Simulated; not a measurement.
# TeOs: a trial structure relaxed, part 2 of 2

Where does TeOs go from the start given, CoSn type (P6/mmm, No. 191)?

DFT PBE, scalar-relativistic, plane waves, PAW. Earlier steps stand in the parts before.

### 5 Relaxing again on a mesh for the new cell

Input file input.yaml:

```yaml
crystal:
  lattice:
    - [6.6854509688, 0.0, 0.0]
    - [-3.3427254844, 5.7897703747, 0.0]
    - [0.0, 0.0, 3.6747368581]
  atoms:
    - { symbol: Te, position: [0.5, 0.0, 0.0] }
    - { symbol: Te, position: [0.5, 0.5, 0.0] }
    - { symbol: Te, position: [0.0, 0.5, 0.0] }
    - { symbol: Os, position: [0.0, 0.0, 0.0] }
    - { symbol: Os, position: [0.3333333333, 0.6666666667, 0.5] }
    - { symbol: Os, position: [0.6666666667, 0.3333333333, 0.5] }
basis:
  ecutwfc: 420
kpoints:
  mp_grid: { grid: [6, 6, 10] }
hamiltonian:
  xc: pbe
scf:
  occupations: { method: gaussian, width: 0.1 }
output:
  forces: true
  stress: true
  eigenvalues: true
relax:
  adjacent_minimum: "off"
  f_tol: 0.01
  max_steps: 80
  cell: { stress_tol: 0.05 }
```

Run with:

```bash
$ dft run input.yaml --threads 1 --pin off --max-ram 2560MiB --backend cpu --events-out ev --progress --plain --runs-dir out
```

Output:

```text
Warning: RAYON_NUM_THREADS=1 ignored (pool sized by the plan → 1); use --threads N
Engine: dft, x86_64-unknown-linux-gnu
Pseudopotentials: kind: paw
Pseudopotential: Te, paw, valence charge 16, recommended cutoff 420 eV (normal), Te.paw
Pseudopotential: Os, paw, valence charge 16, recommended cutoff 420 eV (normal), Os.paw
Functional definition: PBE
  parameter kappa = 0.804
  parameter beta = 0.06672455060314922
  exchange = pbe_x(kappa = kappa, mu = beta*pi^2/3)
  correlation = pbe_c(beta = beta)
Crystal: 6 atoms, lattice volume = 142.239 Å³
Basis set: ecut = 420 eV, 2809 PW (Γ), exchange–correlation on 90×90×50 points (8 copies of the dense FFT grid, shifted against one another)
Bands: 58, of which v1, the nominal top of the filled ones, is band 48 counted from 1 (47 counted from 0)
Symmetry: 24 space group operations
Space group: P6/mmm (ITA 191), of the structure as read, at distance tolerance 5.2e-5 Å
k-points: 42 of 360
Non-local potential: Te, projectors of the file, l = 0: 2, l = 1: 2, l = 2: 2, l = 3: 2
Non-local potential: Os, projectors of the file, l = 0: 3, l = 1: 2, l = 2: 2, l = 3: 1
PAW form: soft (Blöchl's): semilocal exchange-correlation on the pseudo side does not see the compensation charge
PAW one-centre angular grid: Te, 590 points (default); XC on 64 Gauss nodes
PAW one-centre angular grid: Os, 590 points (default); XC on 64 Gauss nodes
Initial density: superposition of atomic densities (neutral atoms: chi_scale 0, normalization atom), corrected by the library's trained network
Initial wavefunctions: pseudopotential atomic-orbital guess
Functional: x = pbe(κ = 0.804, μ = 0.2195149727645171), c = pbe(β = 0.06672455060314922)
SCF iter   1: F=—  HF=-55082.538701 eV  |F-HF|=—  |Δ(HF+E_count)|=         —  Δρ=1.73e-2  dr2=1.38e0  ethr=1.77e-3  ⟨swp⟩=6.9  Hψ=9269  notcnv=0  defer=1
preconditioner: auto → Kerker (q_TF=auto, 2.555 Å⁻¹)  [metal: Δε(μ)=0.011 eV  Ē_g=6.448 eV  σ=0.100 eV  W_gap=0.06  n_scr=44 (ndim 8)  ℏωp=20.2 eV  f_vac=0.005  D(μ)=12.99/eV (n_scr^D=166)]
SCF iter   2: F=—  HF=-55082.505814 eV  |F-HF|=—  |Δ(HF+E_count)|=   3.29e-2  Δρ=6.55e-3  dr2=2.43e-1  ethr=1.44e-3  ⟨swp⟩=1.0  Hψ=2815  notcnv=0  defer=2
SCF iter   3: F=—  HF=-55082.499095 eV  |F-HF|=—  |Δ(HF+E_count)|=   6.72e-3  Δρ=1.55e-3  dr2=9.86e-3  ethr=2.53e-4  ⟨swp⟩=1.0  Hψ=2331  notcnv=0  defer=2
SCF iter   4: F=—  HF=-55082.498805 eV  |F-HF|=—  |Δ(HF+E_count)|=   2.90e-4  Δρ=5.02e-4  dr2=4.32e-4  ethr=1.03e-5  ⟨swp⟩=1.2  Hψ=2339  notcnv=0  defer=2
SCF iter   5: F=—  HF=-55082.498818 eV  |F-HF|=—  |Δ(HF+E_count)|=   1.30e-5  Δρ=1.32e-4  dr2=4.52e-5  ethr=4.50e-7  ⟨swp⟩=2.0  Hψ=3223  notcnv=0  defer=2
SCF iter   6: F=—  HF=-55082.498782 eV  |F-HF|=—  |Δ(HF+E_count)|=   3.54e-5  Δρ=5.89e-5  dr2=8.36e-6  ethr=4.71e-8  ⟨swp⟩=2.0  Hψ=2630  notcnv=0  defer=2
SCF iter   7: F=—  HF=-55082.498783 eV  |F-HF|=—  |Δ(HF+E_count)|=   2.25e-7  Δρ=1.36e-5  dr2=3.73e-7  ethr=8.71e-9  ⟨swp⟩=2.0  Hψ=3145  notcnv=0  defer=2
SCF iter   8: F=-55082.498783 eV  HF=-55082.498783 eV  |F-HF|=3.82e-8  |Δ(HF+E_count)|=   6.45e-8  Δρ=5.38e-6  dr2=6.73e-8  ethr=1.04e-10  ⟨swp⟩=10.3  Hψ=9356  notcnv=0
SCF 1 converged in 8 iterations: F = -55082.498783 eV  dr2 = 6.73e-8
relax step   1: F+E_penalty+E_count = -55082.49878256 eV  Δ(F+E_penalty+E_count) = +0.000e0 eV  max|allowed force component| = 4.626e-17 eV/Å  Δτ_max = 0.0000 Å  P = +0.034 GPa  Ω = 142.239 Å³  (8 SCF iters, dr2 threshold 1.00e-7 eV, accepted)
Crystal: 6 atoms, lattice volume = 142.472 Å³
Basis set: ecut = 420 eV, 2821 PW (Γ), exchange–correlation on 90×90×50 points (8 copies of the dense FFT grid, shifted against one another)
Initial density: handed on by an earlier stage of this run
Initial wavefunctions: those handed on with the density
iter 1 solved again at ethr=6.67e-6 eV; its pass at ethr=3.10e-3 eV (dr2=6.41e-3 eV) is discarded
SCF iter   1: F=—  HF=-55082.501093 eV  |F-HF|=—  |Δ(HF+E_count)|=         —  Δρ=1.31e-3  dr2=5.64e-3  ethr=6.67e-6  ⟨swp⟩=2.1  Hψ=10253  notcnv=0
preconditioner: auto → Kerker (q_TF=auto, 2.555 Å⁻¹)  [metal: Δε(μ)=0.007 eV  Ē_g=6.461 eV  σ=0.100 eV  W_gap=0.04  n_scr=44 (ndim 8)  ℏωp=20.2 eV  f_vac=0.000  D(μ)=14.74/eV (n_scr^D=208)]
SCF iter   2: F=—  HF=-55082.500957 eV  |F-HF|=—  |Δ(HF+E_count)|=   1.36e-4  Δρ=5.86e-4  dr2=1.28e-3  ethr=5.88e-6  ⟨swp⟩=1.0  Hψ=2436  notcnv=0
SCF iter   3: F=—  HF=-55082.500909 eV  |F-HF|=—  |Δ(HF+E_count)|=   4.80e-5  Δρ=1.36e-4  dr2=5.35e-5  ethr=1.34e-6  ⟨swp⟩=1.1  Hψ=2450  notcnv=0
SCF iter   4: F=—  HF=-55082.500859 eV  |F-HF|=—  |Δ(HF+E_count)|=   4.92e-5  Δρ=4.95e-5  dr2=3.37e-6  ethr=5.58e-8  ⟨swp⟩=2.0  Hψ=3044  notcnv=0
iter 5 did not close the SCF: its close was put off for the readings that it lacked (scf_convergence_deferred on its scf_iter line)
SCF iter   5: F=-55082.500859 eV  HF=-55082.500859 eV  |F-HF|=2.67e-8  |Δ(HF+E_count)|=   2.58e-7  Δρ=1.27e-5  dr2=2.45e-7  ethr=3.51e-9  ⟨swp⟩=2.0  Hψ=3268  notcnv=0
SCF iter   6: F=-55082.500859 eV  HF=-55082.500859 eV  |F-HF|=1.23e-8  |Δ(HF+E_count)|=   6.00e-8  Δρ=3.98e-6  dr2=3.47e-8  ethr=2.55e-10  ⟨swp⟩=3.7  Hψ=9472  notcnv=0
SCF 2 converged in 6 iterations: F = -55082.500859 eV  dr2 = 3.47e-8
relax step   2: F+E_penalty+E_count = -55082.50085928 eV  Δ(F+E_penalty+E_count) = -2.077e-3 eV  max|allowed force component| = 3.701e-17 eV/Å  Δτ_max = 0.0000 Å  P = +0.097 GPa  Ω = 142.472 Å³  energy of the carried Pulay correction = -5.166e-5 eV  (6 SCF iters, dr2 threshold 2.91e-7 eV, accepted)
Crystal: 6 atoms, lattice volume = 143.879 Å³
iter 1 solved again at ethr=4.96e-6 eV; its pass at ethr=3.10e-3 eV (dr2=4.76e-3 eV) is discarded
SCF iter   1: F=—  HF=-55082.499503 eV  |F-HF|=—  |Δ(HF+E_count)|=         —  Δρ=1.25e-3  dr2=3.77e-3  ethr=4.96e-6  ⟨swp⟩=2.4  Hψ=10549  notcnv=0
preconditioner: auto → Kerker (q_TF=auto, 2.550 Å⁻¹)  [metal: Δε(μ)=0.012 eV  Ē_g=6.412 eV  σ=0.100 eV  W_gap=0.07  n_scr=44 (ndim 8)  ℏωp=20.1 eV  f_vac=0.000  D(μ)=14.58/eV (n_scr^D=202)]
SCF iter   2: F=—  HF=-55082.499245 eV  |F-HF|=—  |Δ(HF+E_count)|=   2.58e-4  Δρ=6.32e-4  dr2=1.08e-3  ethr=3.93e-6  ⟨swp⟩=1.0  Hψ=2436  notcnv=0
SCF iter   3: F=—  HF=-55082.499117 eV  |F-HF|=—  |Δ(HF+E_count)|=   1.28e-4  Δρ=1.35e-4  dr2=3.65e-5  ethr=1.12e-6  ⟨swp⟩=1.6  Hψ=2506  notcnv=0
SCF iter   4: F=—  HF=-55082.499074 eV  |F-HF|=—  |Δ(HF+E_count)|=   4.25e-5  Δρ=4.95e-5  dr2=2.50e-6  ethr=3.80e-8  ⟨swp⟩=2.0  Hψ=3108  notcnv=0
SCF iter   5: F=—  HF=-55082.499074 eV  |F-HF|=—  |Δ(HF+E_count)|=   8.39e-8  Δρ=1.17e-5  dr2=1.74e-7  ethr=2.60e-9  ⟨swp⟩=2.1  Hψ=3320  notcnv=0
SCF iter   6: F=-55082.499074 eV  HF=-55082.499074 eV  |F-HF|=2.09e-9  |Δ(HF+E_count)|=   3.69e-8  Δρ=3.57e-6  dr2=2.84e-8  ethr=7.66e-11  ⟨swp⟩=5.2  Hψ=8673  notcnv=0
SCF 3 converged in 6 iterations: F = -55082.499074 eV  dr2 = 2.84e-8
relax step   3: F+E_penalty+E_count = -55082.49907427 eV  Δ(F+E_penalty+E_count) = +1.785e-3 eV  max|allowed force component| = 9.252e-18 eV/Å  Δτ_max = 0.0000 Å  P = -0.672 GPa  Ω = 143.879 Å³  energy of the carried Pulay correction = -3.946e-4 eV  (6 SCF iters, dr2 threshold 7.35e-8 eV, rejected (line search))
Crystal: 6 atoms, lattice volume = 142.798 Å³
Basis set: ecut = 420 eV, 2785 PW (Γ), exchange–correlation on 90×90×50 points (8 copies of the dense FFT grid, shifted against one another)
iter 1 solved again at ethr=1.35e-6 eV; its pass at ethr=3.10e-3 eV (dr2=1.29e-3 eV) is discarded
SCF iter   1: F=—  HF=-55082.501583 eV  |F-HF|=—  |Δ(HF+E_count)|=         —  Δρ=6.37e-4  dr2=1.07e-3  ethr=1.35e-6  ⟨swp⟩=3.0  Hψ=10902  notcnv=0
preconditioner: auto → Kerker (q_TF=auto, 2.554 Å⁻¹)  [metal: Δε(μ)=0.008 eV  Ē_g=6.452 eV  σ=0.100 eV  W_gap=0.04  n_scr=44 (ndim 8)  ℏωp=20.1 eV  f_vac=0.000  D(μ)=14.54/eV (n_scr^D=202)]
SCF iter   2: F=—  HF=-55082.501461 eV  |F-HF|=—  |Δ(HF+E_count)|=   1.22e-4  Δρ=3.71e-4  dr2=3.81e-4  ethr=1.12e-6  ⟨swp⟩=1.0  Hψ=2436  notcnv=0
SCF iter   3: F=—  HF=-55082.501388 eV  |F-HF|=—  |Δ(HF+E_count)|=   7.25e-5  Δρ=4.98e-5  dr2=4.17e-6  ethr=3.97e-7  ⟨swp⟩=2.0  Hψ=2989  notcnv=0
SCF iter   4: F=—  HF=-55082.501350 eV  |F-HF|=—  |Δ(HF+E_count)|=   3.85e-5  Δρ=2.26e-5  dr2=6.05e-7  ethr=4.34e-9  ⟨swp⟩=2.0  Hψ=3334  notcnv=0
SCF iter   5: F=—  HF=-55082.501350 eV  |F-HF|=—  |Δ(HF+E_count)|=   2.88e-8  Δρ=5.38e-6  dr2=2.98e-8  ethr=6.31e-10  ⟨swp⟩=1.9  Hψ=3652  notcnv=0
SCF iter   6: F=—  HF=-55082.501350 eV  |F-HF|=—  |Δ(HF+E_count)|=   1.43e-8  Δρ=1.77e-6  dr2=3.30e-9  ethr=3.10e-11  ⟨swp⟩=2.0  Hψ=3245  notcnv=0
SCF iter   7: F=—  HF=-55082.501350 eV  |F-HF|=—  |Δ(HF+E_count)|=   1.90e-9  Δρ=5.23e-7  dr2=5.77e-10  ethr=3.44e-12  ⟨swp⟩=2.0  Hψ=3839  notcnv=0
SCF iter   8: F=—  HF=-55082.501350 eV  |F-HF|=—  |Δ(HF+E_count)|=  3.27e-10  Δρ=1.80e-7  dr2=9.35e-11  ethr=1.00e-12  ⟨swp⟩=2.0  Hψ=3050  notcnv=0
SCF iter   9: F=-55082.501350 eV  HF=-55082.501350 eV  |F-HF|=7.28e-12  |Δ(HF+E_count)|=    0.00e0  Δρ=6.58e-8  dr2=9.66e-12  ethr=1.00e-12  ⟨swp⟩=4.5  Hψ=7693  notcnv=0
SCF 4 converged in 9 iterations: F = -55082.501350 eV  dr2 = 9.66e-12
relax step   4: F+E_penalty+E_count = -55082.50134987 eV  Δ(F+E_penalty+E_count) = -4.906e-4 eV  max|allowed force component| = 1.118e-17 eV/Å  Δτ_max = 0.0000 Å  P = +0.015 GPa  Ω = 142.798 Å³  energy of the carried Pulay correction = -1.286e-4 eV  (9 SCF iters, accepted)
Initial wavefunctions: pseudopotential atomic-orbital guess (no wavefunctions were taken with the density)
iter 1 solved again at ethr=1.59e-6 eV; its pass at ethr=3.10e-3 eV (dr2=1.53e-3 eV) is discarded
SCF iter   1: F=—  HF=-55082.501256 eV  |F-HF|=—  |Δ(HF+E_count)|=         —  Δρ=1.43e-4  dr2=6.64e-7  ethr=1.59e-6  ⟨swp⟩=3.0  Hψ=14649  notcnv=0
eigensolver tolerance schedule: the retry pair's looser diagonalisation over-reported the residual by 2295.05 of it (diagonalisation noise at an unbounded share of the residual, at the tolerance the schedule requests for it); recorded, not acted on — ethr = c·dr2/N_el stays at c = 1.0e-1
preconditioner: auto → Kerker (q_TF=auto, 2.554 Å⁻¹)  [metal: Δε(μ)=0.008 eV  Ē_g=6.452 eV  σ=0.100 eV  W_gap=0.04  n_scr=44 (ndim 8)  ℏωp=20.1 eV  f_vac=0.000  D(μ)=14.56/eV (n_scr^D=202)]
SCF iter   2: F=—  HF=-55082.501405 eV  |F-HF|=—  |Δ(HF+E_count)|=   1.50e-4  Δρ=7.25e-5  dr2=1.68e-7  ethr=6.92e-10  ⟨swp⟩=3.0  Hψ=5018  notcnv=0
SCF iter   3: F=—  HF=-55082.501474 eV  |F-HF|=—  |Δ(HF+E_count)|=   6.86e-5  Δρ=1.74e-6  dr2=9.25e-10  ethr=1.75e-10  ⟨swp⟩=1.2  Hψ=2444  notcnv=0
SCF iter   4: F=—  HF=-55082.501474 eV  |F-HF|=—  |Δ(HF+E_count)|=   2.22e-8  Δρ=3.60e-7  dr2=1.54e-10  ethr=1.00e-12  ⟨swp⟩=2.0  Hψ=4394  notcnv=0
iter 5 did not close the SCF: its close was put off for the readings that it lacked (scf_convergence_deferred on its scf_iter line)
SCF iter   5: F=-55082.501474 eV  HF=-55082.501474 eV  |F-HF|=7.28e-12  |Δ(HF+E_count)|=  7.28e-12  Δρ=1.62e-7  dr2=3.73e-11  ethr=1.00e-12  ⟨swp⟩=1.0  Hψ=2436  notcnv=0
SCF iter   6: F=-55082.501474 eV  HF=-55082.501474 eV  |F-HF|=7.28e-12  |Δ(HF+E_count)|=  2.18e-11  Δρ=5.23e-8  dr2=7.09e-12  ethr=1.00e-12  ⟨swp⟩=4.0  Hψ=8201  notcnv=0
SCF 5 converged in 6 iterations: F = -55082.501474 eV  dr2 = 7.09e-12
relax step   5: F+E_penalty+E_count = -55082.50147415 eV  Δ(F+E_penalty+E_count) = -1.243e-4 eV  max|allowed force component| = 9.252e-18 eV/Å  Δτ_max = 0.0000 Å  P = +0.014 GPa  Ω = 142.798 Å³  stress off target by 2.68e-2 GPa  SCF on the basis re-selected at this cell (its energy is not comparable with the rows above)  (6 SCF iters)
basis re-selected at this cell: Δ(F+E_penalty+E_count) = -1.243e-4 eV, ΔP = -0.001 GPa vs the last step (what re-selecting the basis moved, of the pressure what is left beyond the Pulay correction that the steps carried, after the strain that the cell walked since its last selection, with what the two solves' SCF thresholds leave and, on support functions, any second-order correction that the steps lacked; it is no measure of the basis error at this ecutwfc). This SCF's stress stands 2.68e-2 GPa from its target on what of the cell is left free (relax.cell.stress_tol is 5.00e-2 GPa) and its largest allowed force component is 9.25e-18 eV/Å (relax.f_tol is 1.00e-2 eV/Å): within both
SCF converged after 6 iterations
Free energy (F): -55082.501474 eV
Harris-Foulkes:  -55082.501474 eV  (|F-HF|=7.28e-12)
Internal energy: -55082.428678 eV  (E = F + TS)
E sigma→0 (E₀):  -55082.465076 eV
Entropy (-TS):   -0.072796 eV (-12.133 meV/atom)
Fermi energy:    13.687500 eV
--- Per-component energies (eV) ---
  E_band       = -1303.122515
  E_kinetic    = 2241.650308
  E_local      = -7921.032424  (includes V_loc(G=0)·N_el)
  E_nonlocal   = -934.172379
  E_hartree    = 4122.141633
  E_xc         = -1168.526044
  E_vxc        = -1158.572490  (∫ρ·V_xc dr)
  E_paw        = -41027.061913  (= ΣΔE_a)
  E_vpaw       = -1775.278074  (= ΣTr[D̂ρ^β])
  E_aug_tail   = -0.000792  (compensation charges beyond the density's cutoff)
  E_ewald      = -10395.427067
  E_smearing   = -0.072796  (= −TS)
  E_closure    = 0.000000  (closes the sum)
  Σ components = -55082.501474   (vs F -55082.501474, Δ=0.00e0)
--- Forces (eV/Å), atoms counted from 1 ---
  atom   1  Te    -0.00000000    -0.00000000     0.00000000
  atom   2  Te     0.00000000    -0.00000000     0.00000000
  atom   3  Te    -0.00000000     0.00000000     0.00000000
  atom   4  Os     0.00000000    -0.00000000     0.00000000
  atom   5  Os    -0.00000000    -0.00000000    -0.00000000
  atom   6  Os     0.00000000     0.00000000     0.00000000
  max |Σ_I F_I| component: 2.31e-18 eV/Å
--- Stress (GPa, compression-positive) ---
        0.026808      -0.000000       0.000000
        0.000000       0.026808      -0.000000
        0.000000      -0.000000      -0.010718
  P = ⅓ Tr σ = 0.0143 GPa (0.143 kbar)
--- Band table (eV; the first three rows and the last of 42) ---
  k-point 0: bands = ["-71.5442", "-71.5439", "-71.4018", "-31.2453", "-31.2349", "-31.0324", "-31.0324", "-31.0203", "-31.0203", "-30.8709", "-30.8709", "-30.7039", "-24.1065", "-24.0995", "-24.0995", "-24.0845", "-24.0845", "-24.0638", "-24.0602", "-24.0602", "-24.0547", "-24.0524", "-24.0524", "-24.0514", "-24.0406", "-24.0307", "-24.0307", "-0.5212", "1.9428", "1.9428", "5.0165", "8.4855", "8.4855", "9.7020", "9.7020", "10.1379", "11.6356", "11.6356", "11.9516", "11.9617", "11.9617", "11.9694", "12.0352", "12.0352", "12.7056", "12.8016", "13.5163", "13.5163", "13.5307", "13.7361", "13.7361", "15.8941", "15.8941", "17.1487", "17.9927", "17.9927", "19.6183", "19.6183"]
  k-point 1: bands = ["-71.5441", "-71.5439", "-71.4018", "-31.2468", "-31.2382", "-31.0317", "-31.0317", "-31.0208", "-31.0208", "-30.8708", "-30.8708", "-30.7055", "-24.1053", "-24.0995", "-24.0995", "-24.0848", "-24.0848", "-24.0638", "-24.0592", "-24.0592", "-24.0533", "-24.0523", "-24.0523", "-24.0517", "-24.0434", "-24.0297", "-24.0297", "-0.4168", "1.9662", "1.9662", "5.1789", "8.4702", "8.4702", "9.5648", "9.5648", "10.0024", "11.0822", "11.0822", "11.3193", "12.1506", "12.1506", "12.2095", "12.6679", "12.6679", "12.7525", "13.0039", "13.5415", "13.5415", "13.5921", "13.6650", "13.6650", "15.8637", "15.8637", "17.0646", "17.0646", "17.8824", "19.0906", "20.6820"]
  k-point 2: bands = ["-71.5440", "-71.5438", "-71.4017", "-31.2505", "-31.2469", "-31.0300", "-31.0300", "-31.0221", "-31.0221", "-30.8705", "-30.8705", "-30.7098", "-24.1022", "-24.0997", "-24.0997", "-24.0854", "-24.0854", "-24.0638", "-24.0578", "-24.0578", "-24.0524", "-24.0509", "-24.0509", "-24.0506", "-24.0497", "-24.0269", "-24.0269", "-0.1205", "2.0296", "2.0296", "5.6477", "8.3819", "8.3819", "9.0532", "9.2452", "9.2452", "10.7414", "10.7414", "11.2179", "12.4171", "12.4171", "12.6605", "12.8790", "13.1808", "13.3164", "13.3164", "13.5079", "13.5079", "13.6039", "13.6039", "13.7613", "15.8809", "15.8809", "15.9139", "15.9139", "16.9491", "19.2878", "20.5097"]
  k-point 41: bands = ["-71.5436", "-71.5436", "-71.4015", "-31.2650", "-31.2650", "-31.0264", "-31.0256", "-31.0256", "-31.0248", "-30.8697", "-30.8697", "-30.7208", "-24.0969", "-24.0913", "-24.0913", "-24.0882", "-24.0803", "-24.0803", "-24.0584", "-24.0564", "-24.0564", "-24.0562", "-24.0562", "-24.0429", "-24.0308", "-24.0308", "-24.0215", "1.4959", "1.4959", "2.1216", "7.2341", "7.2341", "8.0723", "8.0723", "8.5257", "8.9298", "9.6880", "11.6415", "11.6415", "12.1732", "12.1732", "12.3157", "12.8472", "12.9602", "12.9602", "13.3770", "13.3770", "13.5610", "14.2813", "14.2813", "14.9100", "15.2297", "15.2297", "16.2377", "16.2377", "17.1435", "17.3881", "19.0066"]
--- Relaxed structure (4 steps of the walk, 3 accepted, 1 SCFs on fresh bases) ---
  F+E_penalty+E_count = -55082.50147415 eV   max|allowed force component| = 9.252e-18 eV/Å   (the final SCF, on the basis selected at the relaxed cell)
  cell:  # Å, volume = 142.7984 Å³
    - [6.726737047983605, -5.2620763906451776e-33, 6.551901755930276e-34]
    - [-3.3633685239918023, 5.825525168131745, -4.711167787615879e-34]
    - [3.601329960477405e-34, -9.109246370619316e-35, 3.6440448171256836]
  atoms:
    - { symbol: Te, position: [0.49999999999999994, 1.3213342202557984e-34, 2.1382117680737565e-50] }
    - { symbol: Te, position: [0.5, 0.5, -5.345529420184391e-51] }
    - { symbol: Te, position: [2.7755575615628914e-17, 0.5, -2.1382117680737565e-50] }
    - { symbol: Os, position: [-4.1202240381224475e-35, 2.4024258550105455e-35, 0.0] }
    - { symbol: Os, position: [0.3333333333333333, 0.6666666666666667, 0.5000000000000001] }
    - { symbol: Os, position: [0.6666666666666667, 0.3333333333333333, 0.5000000000000001] }
```

It took 1.9 min on 1 thread of Intel Xeon Platinum 8488C (Sapphire Rapids), shared host; peak memory 0.6 GiB.

Relaxation path:

```
step  E - E(step 1) (eV/cell)  largest force component (eV/Å)  pressure (GPa)  volume (Å³)
   1                   0.0000                          0.0000            0.03       142.24
   2                  -0.0021                          0.0000            0.10       142.47
   3                  -0.0003                          0.0000           -0.67       143.88
   4                  -0.0026                          0.0000            0.02       142.80
   5                  -0.0027                          0.0000            0.01       142.80
```

Step 1 is the start. Step 5 repeats the geometry before it on a plane-wave basis chosen anew for that cell, so its energy need not be comparable with the rows above. Step 3 was tried and not accepted.

|  | before | after | change |
| --- | --- | --- | --- |
| a (Å) | 6.685 | 6.727 | +0.6 % |
| b (Å) | 6.685 | 6.727 | +0.6 % |
| c (Å) | 3.675 | 3.644 | -0.8 % |
| volume (Å³/atom) | 23.71 | 23.80 | +0.4 % |
| shortest distance (Å) | 2.665 | 2.663 | -0.1 % |
| space group (0.01 Å) | P6/mmm | P6/mmm | same |

Forces and stress were held to the start's 24 operations: a distortion of lower symmetry was not tested.

### 6 Variant: basis.precision f64, eigensolver.kind davidson

Input file input.yaml:

```yaml
crystal:
  lattice:
    - [6.726737048, 0.0, 0.0]
    - [-3.363368524, 5.8255251681, 0.0]
    - [0.0, 0.0, 3.6440448171]
  atoms:
    - { symbol: Te, position: [0.5, 0.0, 0.0] }
    - { symbol: Te, position: [0.5, 0.5, 0.0] }
    - { symbol: Te, position: [0.0, 0.5, 0.0] }
    - { symbol: Os, position: [0.0, 0.0, 0.0] }
    - { symbol: Os, position: [0.3333333333, 0.6666666667, 0.5] }
    - { symbol: Os, position: [0.6666666667, 0.3333333333, 0.5] }
basis:
  ecutwfc: 420
  precision: f64
kpoints:
  mp_grid: { grid: [6, 6, 10] }
hamiltonian:
  xc: pbe
scf:
  occupations: { method: gaussian, width: 0.1 }
  eigensolver: { kind: davidson }
output:
  forces: true
  eigenvalues: true
  stress: true
```

Run with:

```bash
$ dft run input.yaml --threads 1 --pin off --max-ram 2560MiB --backend cpu --events-out ev --progress --plain --runs-dir out
```

Output (excerpt; [...] marks lines left out):

```text
Warning: RAYON_NUM_THREADS=1 ignored (pool sized by the plan → 1); use --threads N
[...]
[... 4 set-up lines as earlier in the session ...]
[...]
Crystal: 6 atoms, lattice volume = 142.798 Å³
[...]
  atom   3  Te     0.00000000     0.00000000    -0.00000000
  atom   4  Os     0.00000000     0.00000000     0.00000000
  atom   5  Os    -0.00000000    -0.00000000    -0.00000000
  atom   6  Os     0.00000000     0.00000000     0.00000000
[...]
--- Stress (GPa, compression-positive) ---
        0.026795       0.000000       0.000000
       -0.000000       0.026795       0.000000
        0.000000       0.000000      -0.010723
  P = ⅓ Tr σ = 0.0143 GPa (0.143 kbar)
--- Band table (eV; the first three rows and the last of 42) ---
[...]
```

It took 26 s on 1 thread of Intel Xeon Platinum 8488C (Sapphire Rapids), shared host; peak memory 0.55 GiB.

```tsv
run	ending	energy change	pressure (GPa)	gap (eV)	force (eV/Å)	cycles	time
step 5	converged	0	0.0	0.00	0.00	-	1.9 min
variant	converged	0.0 meV/atom	0.0	0.00	0.00	9	26 s
```

The changed arithmetic precision and solver doesn't alter the result here (within 0.5 meV/atom).

### 7 Results

What follows sums up all 2 parts. Changes of volume or cell count from the first structure of part 1.

Formation energies count from the elements, computed with the same settings in runs not shown here.

```
                          quantity                                                                       value
                              cell  a = 6.727 Å, b = 6.727 Å, c = 3.644 Å, α = 90.00°, β = 90.00°, γ = 120.00°
                       space group                                                            P6/mmm (No. 191)
                            volume                                                               23.80 Å³/atom
                   gap on the mesh                                                                none (metal)
formation energy from the elements                                                              +1.842 eV/atom
```

**Reading.** The space group stayed P6/mmm, and from the first guess the volume went from 22.05 to 23.80 Å³/atom. The formation energy of +1.84 eV/atom is positive, so the elements lie lower than this structure; another structure of the compound can lie lower. The runs treat Os, Te without spin-orbit coupling.
